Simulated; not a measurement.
# Sb: structure types compared, part 3 of 4

2 trial structures of Sb are relaxed, then compared.

DFT PBEsol, scalar-relativistic, plane waves, PAW.

### 7 Rough relaxation on the coarse mesh (candidate B)

Contents of input.yaml:

```yaml
crystal:
  lattice:
    - [1.8396653327, 1.062131275, 8.8909871184]
    - [-1.8396653327, 1.062131275, 8.8909871184]
    - [0.0, -2.1242625501, 8.8909871184]
  atoms:
    - { symbol: Sb, position: [0.0, 0.0, 0.0] }
    - { symbol: Sb, position: [0.22222, 0.22222, 0.22222] }
    - { symbol: Sb, position: [0.77778, 0.77778, 0.77778] }
basis:
  ecutwfc: 420
kpoints:
  mp_grid: { grid: [6, 6, 6] }
hamiltonian:
  xc: pbesol
scf:
  occupations: { method: gaussian, width: 0.1 }
  lower_state_search: "off"
output:
  forces: true
  stress: true
  eigenvalues: true
relax:
  adjacent_minimum: "off"
  f_tol: 0.04
  max_steps: 70
  cell: { stress_tol: 0.4 }
```

Log:

```text
Warning: RAYON_NUM_THREADS=1 ignored (pool sized by the plan → 1); use --threads N
basis.fft_grid_basis auto: the FFT boxes are laid along the combinations [[1, 0, -1], [0, 1, -1], [0, 0, 1]] of the cell's own vectors, 3.679, 3.679 and 9.141 Å long. The dense box has 25×25×64 points. Along the cell's own vectors, as sized, it would have 64×64×64, 6.55 times as many. Of the 12 symmetry operations that the crystal satisfies within crystal.symmetry.tolerance (time reversal apart; of a slab, those that keep its plane) the dense box along the cell's own vectors carries 12, and the one as laid loses 8 of those. basis.fft_grid_basis: typed keeps the cell's own vectors: state it where this run's energies or levels are differenced outside the engine with another run's, or held beside a run that keeps those vectors.
Engine: dft, x86_64-unknown-linux-gnu
Pseudopotentials: kind: paw
Pseudopotential: Sb, paw, valence charge 15, recommended cutoff 420 eV (normal), Sb.paw
Functional definition: PBEsol
  exchange = pbesol_x
  correlation = pbesol_c
Crystal: 3 atoms, lattice volume = 104.236 Å³
Basis set: ecut = 420 eV, 2051 PW (Γ), FFT grids on a1−a3, a2−a3, a3, exchange–correlation on 50×50×128 points (8 copies of the dense FFT grid, shifted against one another)
Bands: 27, of which v1, the nominal top of the filled ones, is band 23 counted from 1 (22 counted from 0)
Symmetry: 12 space group operations
Space group: R-3m (ITA 166), of the structure as read, at distance tolerance 4.7e-5 Å
k-points: 32 of 216
Non-local potential: Sb, projectors of the file, l = 0: 2, l = 1: 2, l = 2: 2, l = 3: 2
PAW form: soft (Blöchl's): semilocal exchange-correlation on the pseudo side does not see the compensation charge
PAW frozen core: Sb, regenerated for the run's functional, and the local potential with it (the file was generated under x = pbe(κ = 0.804, μ = 0.2195149727645171), c = pbe(β = 0.06672455060314922))
PAW one-centre angular grid: Sb, 590 points (default); XC on 64 Gauss nodes
Initial density: superposition of atomic densities (neutral atoms: chi_scale 0, normalization atom), corrected by the library's trained network
Initial wavefunctions: pseudopotential atomic-orbital guess
Functional: x = pbesol(κ = 0.804, μ = 0.12345679012345678), c = pbesol(β = 0.046)
SCF iter   1: F=—  HF=-19222.544285 eV  |F-HF|=—  |Δ(HF+E_count)|=         —  Δρ=2.02e-3  dr2=2.69e-3  ethr=1.77e-3  ⟨swp⟩=6.2  Hψ=3585  notcnv=0
preconditioner: auto → Kerker (q_TF=auto, 2.372 Å⁻¹)  [metal: Δε(μ)=0.015 eV  Ē_g=6.308 eV  σ=0.100 eV  W_gap=0.08  n_scr=30 (ndim 8)  ℏωp=14.1 eV  f_vac=0.000  D(μ)=3.50/eV (n_scr^D=30)]
SCF iter   2: F=—  HF=-19222.541171 eV  |F-HF|=—  |Δ(HF+E_count)|=   3.11e-3  Δρ=1.35e-3  dr2=1.27e-3  ethr=5.97e-6  ⟨swp⟩=2.5  Hψ=1624  notcnv=0
SCF iter   3: F=—  HF=-19222.541280 eV  |F-HF|=—  |Δ(HF+E_count)|=   1.09e-4  Δρ=6.20e-4  dr2=2.38e-4  ethr=2.82e-6  ⟨swp⟩=2.0  Hψ=1545  notcnv=0
SCF iter   4: F=—  HF=-19222.541130 eV  |F-HF|=—  |Δ(HF+E_count)|=   1.50e-4  Δρ=1.59e-4  dr2=5.23e-5  ethr=5.28e-7  ⟨swp⟩=2.0  Hψ=1540  notcnv=0
SCF iter   5: F=—  HF=-19222.541124 eV  |F-HF|=—  |Δ(HF+E_count)|=   5.98e-6  Δρ=8.57e-5  dr2=1.04e-5  ethr=1.16e-7  ⟨swp⟩=3.0  Hψ=1650  notcnv=0
SCF iter   6: F=—  HF=-19222.541122 eV  |F-HF|=—  |Δ(HF+E_count)|=   2.36e-6  Δρ=4.27e-5  dr2=1.41e-6  ethr=2.31e-8  ⟨swp⟩=2.2  Hψ=968  notcnv=0
SCF iter   7: F=-19222.541121 eV  HF=-19222.541121 eV  |F-HF|=5.41e-8  |Δ(HF+E_count)|=   6.95e-7  Δρ=8.78e-6  dr2=5.04e-8  ethr=2.22e-10  ⟨swp⟩=5.3  Hψ=3902  notcnv=0
SCF 1 converged in 7 iterations: F = -19222.541121 eV  dr2 = 5.04e-8
relax step   1: F+E_penalty+E_count = -19222.54112107 eV  Δ(F+E_penalty+E_count) = +0.000e0 eV  max|allowed force component| = 1.189e-1 eV/Å  Δτ_max = 0.0000 Å  P = -10.370 GPa  Ω = 104.236 Å³  (7 SCF iters, dr2 threshold 1.00e-7 eV, accepted)
Crystal: 3 atoms, lattice volume = 90.464 Å³
Basis set: ecut = 420 eV, 1763 PW (Γ), FFT grids on a1−a3, a2−a3, a3, exchange–correlation on 50×50×128 points (8 copies of the dense FFT grid, shifted against one another)
Initial density: handed on by an earlier stage of this run
Initial wavefunctions: those handed on with the density
iter 1 solved again at ethr=2.98e-6 eV; its pass at ethr=3.10e-3 eV (dr2=1.34e-3 eV) is discarded
SCF iter   1: F=—  HF=-19223.344046 eV  |F-HF|=—  |Δ(HF+E_count)|=         —  Δρ=9.03e-4  dr2=1.33e-3  ethr=2.98e-6  ⟨swp⟩=2.2  Hψ=5803  notcnv=0
preconditioner: auto → Kerker (q_TF=auto, 2.429 Å⁻¹)  [metal: Δε(μ)=0.047 eV  Ē_g=6.929 eV  σ=0.100 eV  W_gap=0.26  n_scr=30 (ndim 8)  ℏωp=15.1 eV  f_vac=0.000  D(μ)=2.74/eV (n_scr^D=24)]
SCF iter   2: F=—  HF=-19223.344224 eV  |F-HF|=—  |Δ(HF+E_count)|=   1.78e-4  Δρ=5.82e-4  dr2=5.35e-4  ethr=2.96e-6  ⟨swp⟩=1.0  Hψ=864  notcnv=0
SCF iter   3: F=—  HF=-19223.344281 eV  |F-HF|=—  |Δ(HF+E_count)|=   5.76e-5  Δρ=1.18e-4  dr2=1.70e-5  ethr=1.19e-6  ⟨swp⟩=1.1  Hψ=866  notcnv=0
SCF iter   4: F=—  HF=-19223.344281 eV  |F-HF|=—  |Δ(HF+E_count)|=   1.27e-7  Δρ=3.15e-5  dr2=1.49e-6  ethr=3.79e-8  ⟨swp⟩=2.1  Hψ=1049  notcnv=0
SCF iter   5: F=-19223.344281 eV  HF=-19223.344281 eV  |F-HF|=1.63e-9  |Δ(HF+E_count)|=   1.63e-7  Δρ=7.06e-6  dr2=6.08e-8  ethr=6.67e-10  ⟨swp⟩=6.6  Hψ=4011  notcnv=0
SCF 2 converged in 5 iterations: F = -19223.344281 eV  dr2 = 6.08e-8
relax step   2: F+E_penalty+E_count = -19223.34428110 eV  Δ(F+E_penalty+E_count) = -8.032e-1 eV  max|allowed force component| = 1.138e-1 eV/Å  Δτ_max = 0.0161 Å  P = -7.403 GPa  Ω = 90.464 Å³  energy of the carried Pulay correction = +2.534e-3 eV  (5 SCF iters, dr2 threshold 3.00e-7 eV, accepted)
Crystal: 3 atoms, lattice volume = 79.489 Å³
Basis set: ecut = 420 eV, 1569 PW (Γ), FFT grids on a1−a3, a2−a3, a3, exchange–correlation on 50×50×128 points (8 copies of the dense FFT grid, shifted against one another)
iter 1 solved again at ethr=5.90e-6 eV; its pass at ethr=3.10e-3 eV (dr2=2.66e-3 eV) is discarded
SCF iter   1: F=—  HF=-19223.698555 eV  |F-HF|=—  |Δ(HF+E_count)|=         —  Δρ=1.36e-3  dr2=2.62e-3  ethr=5.90e-6  ⟨swp⟩=2.6  Hψ=5547  notcnv=0
preconditioner: auto → Kerker (q_TF=auto, 2.481 Å⁻¹)  [metal: Δε(μ)=0.086 eV  Ē_g=7.588 eV  σ=0.100 eV  W_gap=0.39  n_scr=24 (ndim 8)  ℏωp=16.1 eV  f_vac=0.000  D(μ)=1.42/eV (n_scr^D=4)]
SCF iter   2: F=—  HF=-19223.698679 eV  |F-HF|=—  |Δ(HF+E_count)|=   1.23e-4  Δρ=8.94e-4  dr2=1.11e-3  ethr=5.82e-6  ⟨swp⟩=1.0  Hψ=864  notcnv=0
SCF iter   3: F=—  HF=-19223.698632 eV  |F-HF|=—  |Δ(HF+E_count)|=   4.67e-5  Δρ=1.52e-4  dr2=2.47e-5  ethr=2.46e-6  ⟨swp⟩=1.8  Hψ=956  notcnv=0
SCF iter   4: F=—  HF=-19223.698638 eV  |F-HF|=—  |Δ(HF+E_count)|=   5.55e-6  Δρ=4.36e-5  dr2=2.73e-6  ethr=5.49e-8  ⟨swp⟩=2.5  Hψ=1193  notcnv=0
SCF iter   5: F=-19223.698637 eV  HF=-19223.698637 eV  |F-HF|=2.69e-8  |Δ(HF+E_count)|=   5.25e-7  Δρ=1.03e-5  dr2=1.33e-7  ethr=6.67e-10  ⟨swp⟩=3.6  Hψ=3754  notcnv=0
SCF 3 converged in 5 iterations: F = -19223.698637 eV  dr2 = 1.33e-7
relax step   3: F+E_penalty+E_count = -19223.69863707 eV  Δ(F+E_penalty+E_count) = -3.544e-1 eV  max|allowed force component| = 1.758e-2 eV/Å  Δτ_max = 0.0264 Å  P = -1.205 GPa  Ω = 79.489 Å³  energy of the carried Pulay correction = +4.827e-3 eV  (5 SCF iters, dr2 threshold 3.00e-7 eV, accepted)
Crystal: 3 atoms, lattice volume = 77.611 Å³
Basis set: ecut = 420 eV, 1527 PW (Γ), FFT grids on a1−a3, a2−a3, a3, exchange–correlation on 50×50×128 points (8 copies of the dense FFT grid, shifted against one another)
iter 1 solved again at ethr=1.09e-6 eV; its pass at ethr=3.10e-3 eV (dr2=4.91e-4 eV) is discarded
SCF iter   1: F=—  HF=-19223.703202 eV  |F-HF|=—  |Δ(HF+E_count)|=         —  Δρ=4.69e-4  dr2=5.07e-4  ethr=1.09e-6  ⟨swp⟩=2.7  Hψ=5330  notcnv=0
preconditioner: auto → Kerker (q_TF=auto, 2.491 Å⁻¹)  [metal: Δε(μ)=0.115 eV  Ē_g=7.702 eV  σ=0.100 eV  W_gap=0.45  n_scr=24 (ndim 8)  ℏωp=16.3 eV  f_vac=0.000  D(μ)=1.28/eV (n_scr^D=4)]
SCF iter   2: F=—  HF=-19223.703168 eV  |F-HF|=—  |Δ(HF+E_count)|=   3.38e-5  Δρ=3.02e-4  dr2=2.13e-4  ethr=1.09e-6  ⟨swp⟩=1.0  Hψ=864  notcnv=0
SCF iter   3: F=—  HF=-19223.703134 eV  |F-HF|=—  |Δ(HF+E_count)|=   3.40e-5  Δρ=4.86e-5  dr2=3.25e-6  ethr=4.74e-7  ⟨swp⟩=1.9  Hψ=934  notcnv=0
SCF iter   4: F=—  HF=-19223.703134 eV  |F-HF|=—  |Δ(HF+E_count)|=   1.35e-7  Δρ=1.74e-5  dr2=3.03e-7  ethr=6.67e-10  ⟨swp⟩=7.0  Hψ=4199  notcnv=0
SCF iter   5: F=-19223.703134 eV  HF=-19223.703134 eV  |F-HF|=1.01e-8  |Δ(HF+E_count)|=   7.24e-8  Δρ=3.59e-6  dr2=2.12e-8  ethr=6.67e-10  ⟨swp⟩=4.2  Hψ=2636  notcnv=0
SCF 4 converged in 5 iterations: F = -19223.703134 eV  dr2 = 2.12e-8
relax step   4: F+E_penalty+E_count = -19223.70313357 eV  Δ(F+E_penalty+E_count) = -4.496e-3 eV  max|allowed force component| = 1.764e-2 eV/Å  Δτ_max = 0.0067 Å  P = +0.475 GPa  Ω = 77.611 Å³  energy of the carried Pulay correction = +5.248e-3 eV  (5 SCF iters, dr2 threshold 3.00e-7 eV, accepted)
Crystal: 3 atoms, lattice volume = 77.933 Å³
iter 1 solved again at ethr=4.30e-7 eV; its pass at ethr=3.10e-3 eV (dr2=1.94e-4 eV) is discarded
SCF iter   1: F=—  HF=-19223.704754 eV  |F-HF|=—  |Δ(HF+E_count)|=         —  Δρ=2.85e-4  dr2=1.44e-4  ethr=4.30e-7  ⟨swp⟩=3.1  Hψ=4750  notcnv=0
preconditioner: auto → Kerker (q_TF=auto, 2.490 Å⁻¹)  [metal: Δε(μ)=0.034 eV  Ē_g=7.688 eV  σ=0.100 eV  W_gap=0.19  n_scr=24 (ndim 8)  ℏωp=16.3 eV  f_vac=0.000  D(μ)=1.35/eV (n_scr^D=4)]
SCF iter   2: F=—  HF=-19223.704733 eV  |F-HF|=—  |Δ(HF+E_count)|=   2.11e-5  Δρ=1.84e-4  dr2=6.23e-5  ethr=3.20e-7  ⟨swp⟩=1.0  Hψ=864  notcnv=0
SCF iter   3: F=—  HF=-19223.704716 eV  |F-HF|=—  |Δ(HF+E_count)|=   1.71e-5  Δρ=2.45e-5  dr2=6.13e-7  ethr=1.38e-7  ⟨swp⟩=1.9  Hψ=1051  notcnv=0
SCF iter   4: F=-19223.704716 eV  HF=-19223.704716 eV  |F-HF|=3.39e-8  |Δ(HF+E_count)|=   3.06e-9  Δρ=8.97e-6  dr2=6.75e-8  ethr=6.67e-10  ⟨swp⟩=6.3  Hψ=3638  notcnv=0
SCF 5 converged in 4 iterations: F = -19223.704716 eV  dr2 = 6.75e-8
relax step   5: F+E_penalty+E_count = -19223.70471553 eV  Δ(F+E_penalty+E_count) = -1.582e-3 eV  max|allowed force component| = 4.637e-3 eV/Å  Δτ_max = 0.0022 Å  P = +0.136 GPa  Ω = 77.933 Å³  energy of the carried Pulay correction = +5.175e-3 eV  (4 SCF iters, dr2 threshold 3.00e-7 eV, accepted)
Crystal: 3 atoms, lattice volume = 78.135 Å³
iter 1 solved again at ethr=1.47e-8 eV; its pass at ethr=3.10e-3 eV (dr2=6.62e-6 eV) is discarded
SCF iter   1: F=—  HF=-19223.704890 eV  |F-HF|=—  |Δ(HF+E_count)|=         —  Δρ=7.42e-5  dr2=7.12e-6  ethr=1.47e-8  ⟨swp⟩=3.1  Hψ=5117  notcnv=0
preconditioner: auto → Kerker (q_TF=auto, 2.489 Å⁻¹)  [metal: Δε(μ)=0.023 eV  Ē_g=7.675 eV  σ=0.100 eV  W_gap=0.13  n_scr=24 (ndim 8)  ℏωp=16.3 eV  f_vac=0.000  D(μ)=1.34/eV (n_scr^D=4)]
SCF iter   2: F=—  HF=-19223.704889 eV  |F-HF|=—  |Δ(HF+E_count)|=   1.40e-6  Δρ=4.74e-5  dr2=3.01e-6  ethr=1.47e-8  ⟨swp⟩=1.1  Hψ=866  notcnv=0
SCF iter   3: F=-19223.704888 eV  HF=-19223.704888 eV  |F-HF|=5.46e-10  |Δ(HF+E_count)|=   8.21e-7  Δρ=5.26e-6  dr2=2.25e-8  ethr=6.67e-10  ⟨swp⟩=3.7  Hψ=3339  notcnv=0
SCF 6 converged in 3 iterations: F = -19223.704888 eV  dr2 = 2.25e-8
relax step   6: F+E_penalty+E_count = -19223.70488809 eV  Δ(F+E_penalty+E_count) = -1.726e-4 eV  max|allowed force component| = 2.869e-3 eV/Å  Δτ_max = 0.0003 Å  P = -0.037 GPa  Ω = 78.135 Å³  energy of the carried Pulay correction = +5.130e-3 eV  (3 SCF iters, dr2 threshold 3.00e-7 eV, accepted)
Basis set: ecut = 420 eV, 1527 PW (Γ), FFT grids on a1−a3, a2−a3, a3, exchange–correlation on 48×48×120 points (8 copies of the dense FFT grid, shifted against one another)
Initial wavefunctions: pseudopotential atomic-orbital guess (no wavefunctions were taken with the density)
iter 1 solved again at ethr=3.25e-7 eV; its pass at ethr=3.10e-3 eV (dr2=1.46e-4 eV) is discarded
SCF iter   1: F=—  HF=-19223.700708 eV  |F-HF|=—  |Δ(HF+E_count)|=         —  Δρ=2.22e-4  dr2=4.20e-6  ethr=3.25e-7  ⟨swp⟩=3.0  Hψ=5756  notcnv=0
SCF iter   2: F=—  HF=-19223.700713 eV  |F-HF|=—  |Δ(HF+E_count)|=   4.88e-6  Δρ=1.19e-4  dr2=1.28e-6  ethr=9.33e-9  ⟨swp⟩=2.0  Hψ=1011  notcnv=0
SCF iter   3: F=—  HF=-19223.700716 eV  |F-HF|=—  |Δ(HF+E_count)|=   2.89e-6  Δρ=6.15e-6  dr2=1.46e-8  ethr=2.84e-9  ⟨swp⟩=3.0  Hψ=1578  notcnv=0
SCF iter   4: F=—  HF=-19223.700716 eV  |F-HF|=—  |Δ(HF+E_count)|=   1.09e-8  Δρ=2.45e-6  dr2=4.43e-9  ethr=4.27e-12  ⟨swp⟩=5.7  Hψ=3054  notcnv=0
SCF iter   5: F=-19223.700716 eV  HF=-19223.700716 eV  |F-HF|=9.46e-11  |Δ(HF+E_count)|=  9.50e-10  Δρ=3.67e-7  dr2=1.55e-10  ethr=4.27e-12  ⟨swp⟩=4.3  Hψ=2638  notcnv=0
SCF 7 converged in 5 iterations: F = -19223.700716 eV  dr2 = 1.55e-10
relax step   7: F+E_penalty+E_count = -19223.70071598 eV  Δ(F+E_penalty+E_count) = +4.172e-3 eV  max|allowed force component| = 2.825e-3 eV/Å  Δτ_max = 0.0000 Å  P = -0.060 GPa  Ω = 78.135 Å³  stress off target by 6.63e-2 GPa  SCF on the basis re-selected at this cell (its energy is not comparable with the rows above)  (5 SCF iters)
basis re-selected at this cell: Δ(F+E_penalty+E_count) = +4.172e-3 eV, ΔP = -0.023 GPa vs the last step (what re-selecting the basis moved, of the pressure what is left beyond the Pulay correction that the steps carried, after the strain that the cell walked since its last selection, with what the two solves' SCF thresholds leave and, on support functions, any second-order correction that the steps lacked; it is no measure of the basis error at this ecutwfc). The dense FFT grid was sized anew with the basis: this SCF ran on 24×24×60 points, the steps before it on 25×25×64, so part of this shift can come from that change (see relax.cell in the input reference). This SCF's stress stands 6.63e-2 GPa from its target on what of the cell is left free (relax.cell.stress_tol is 4.00e-1 GPa) and its largest allowed force component is 2.83e-3 eV/Å (relax.f_tol is 4.00e-2 eV/Å): within both
SCF converged after 5 iterations
Free energy (F): -19223.700716 eV
Harris-Foulkes:  -19223.700716 eV  (|F-HF|=9.46e-11)
Internal energy: -19223.694005 eV  (E = F + TS)
E sigma→0 (E₀):  -19223.697360 eV
Entropy (-TS):   -0.006711 eV (-2.237 meV/atom)
Fermi energy:    12.052344 eV
--- Per-component energies (eV) ---
  E_band       = -414.665937
  E_kinetic    = 622.378972
  E_local      = -4230.166790  (includes V_loc(G=0)·N_el)
  E_nonlocal   = 1090.252993
  E_hartree    = 1935.731827
  E_xc         = -413.765234
  E_vxc        = -291.442051  (∫ρ·V_xc dr)
  E_paw        = -13496.190635  (= ΣΔE_a)
  E_vpaw       = -1477.151811  (= ΣTr[D̂ρ^β])
  E_aug_tail   = -0.000005  (compensation charges beyond the density's cutoff)
  E_ewald      = -4732.930704
  E_core_change = 0.995571  (= ΣΔE_core)
  E_smearing   = -0.006711  (= −TS)
  E_closure    = 0.000000  (closes the sum)
  Σ components = -19223.700716   (vs F -19223.700716, Δ=0.00e0)
--- Forces (eV/Å), atoms counted from 1 ---
  atom   1  Sb    -0.00000000     0.00000000     0.00000000
  atom   2  Sb     0.00000000     0.00000000    -0.00282530
  atom   3  Sb     0.00000000    -0.00000000     0.00282530
  max |Σ_I F_I| component: 1.01e-18 eV/Å
--- Stress (GPa, compression-positive) ---
       -0.057355      -0.000000       0.000000
       -0.000000      -0.057355       0.000000
        0.000000       0.000000      -0.066336
  P = ⅓ Tr σ = -0.0603 GPa (-0.603 kbar)
--- Band table (eV; the first three rows and the last of 32) ---
  k-point 0: bands = ["-17.2096", "-17.2065", "-17.2065", "-17.2058", "-17.2058", "-17.2041", "-17.1664", "-17.1664", "-17.1332", "-17.1332", "-17.1139", "-17.1026", "-17.1026", "-17.0536", "-17.0536", "-1.1527", "0.8913", "1.0310", "8.5937", "8.7554", "16.3918", "16.3918", "16.6094", "16.6094", "17.2349", "17.7446", "17.7446"]
  k-point 1: bands = ["-17.2194", "-17.2084", "-17.1981", "-17.1868", "-17.1867", "-17.1847", "-17.1710", "-17.1680", "-17.1451", "-17.1335", "-17.1112", "-17.0912", "-17.0814", "-17.0626", "-17.0554", "-0.6302", "1.2395", "1.6860", "8.6783", "9.5672", "12.7605", "13.5497", "15.0320", "15.1234", "15.4497", "16.8231", "17.4595"]
  k-point 2: bands = ["-17.2365", "-17.2179", "-17.1970", "-17.1879", "-17.1830", "-17.1526", "-17.1439", "-17.1409", "-17.1370", "-17.1308", "-17.1228", "-17.0791", "-17.0592", "-17.0554", "-17.0380", "0.9033", "2.5008", "3.2444", "8.0946", "9.0018", "9.9239", "10.9130", "11.7741", "13.6215", "13.9344", "14.9330", "16.3355"]
  k-point 31: bands = ["-17.2092", "-17.2076", "-17.2076", "-17.2054", "-17.2054", "-17.2045", "-17.1620", "-17.1620", "-17.1388", "-17.1388", "-17.1140", "-17.1011", "-17.1011", "-17.0533", "-17.0533", "-0.7219", "-0.4851", "2.5379", "5.9932", "13.2733", "13.5098", "16.1328", "16.1328", "17.2828", "17.2828", "17.3263", "17.3263"]
--- Relaxed structure (6 steps of the walk, 6 accepted, 1 SCFs on fresh bases) ---
  F+E_penalty+E_count = -19223.70071598 eV   max|allowed force component| = 2.825e-3 eV/Å   (the final SCF, on the basis selected at the relaxed cell)
  cell:  # Å, volume = 78.1345 Å³
    - [1.6477279291755214, 0.9513161634451793, 8.307709819738267]
    - [-1.6477279291755214, 0.9513161634451793, 8.307709819738267]
    - [-1.3492554238959716e-32, -1.902632326937077, 8.307709819732917]
  atoms:
    - { symbol: Sb, position: [-2.1678926121344818e-20, -2.1678926121344998e-20, -2.16789261215773e-20] }
    - { symbol: Sb, position: [0.22080648603112113, 0.22080648603112113, 0.2208064860311211] }
    - { symbol: Sb, position: [0.7791935139688789, 0.7791935139688789, 0.7791935139688789] }
```

It took 16 s on 1 thread of an x86-64 CPU, shared host; peak memory 0.42 GiB.

Relaxation path:

| step | E - E(step 1) (eV/cell) | largest force component (eV/Å) | pressure (GPa) | volume (Å³) |
| --- | --- | --- | --- | --- |
| 1 | 0.0000 | 0.1189 | -10.37 | 104.24 |
| 2 | -0.8032 | 0.1138 | -7.40 | 90.46 |
| 3 | -1.1575 | 0.0176 | -1.20 | 79.49 |
| 4 | -1.1620 | 0.0176 | 0.47 | 77.61 |
| 5 | -1.1636 | 0.0046 | 0.14 | 77.93 |
| 6 | -1.1638 | 0.0029 | -0.04 | 78.13 |
| 7 | -1.1596 | 0.0028 | -0.06 | 78.13 |

Step 1 is the start. Step 7 repeats the geometry before it on a plane-wave basis chosen anew for that cell, so its energy need not be comparable with the rows above.

Lengths and angles in the start's conventional setting:

|  | before | after | change |
| --- | --- | --- | --- |
| a (Å) | 3.679 | 3.295 | -10.4 % |
| b (Å) | 3.679 | 3.295 | -10.4 % |
| c (Å) | 26.673 | 24.923 | -6.6 % |
| volume (Å³/atom) | 34.75 | 26.04 | -25.0 % |
| shortest distance (Å) | 3.646 | 3.295 | -9.6 % |
| space group (0.01 Å) | R-3m | R-3m | same |

The run keeps the 12 symmetry operations of the start, so it could not have lowered the symmetry.

(Continued in part 4 of 4.)
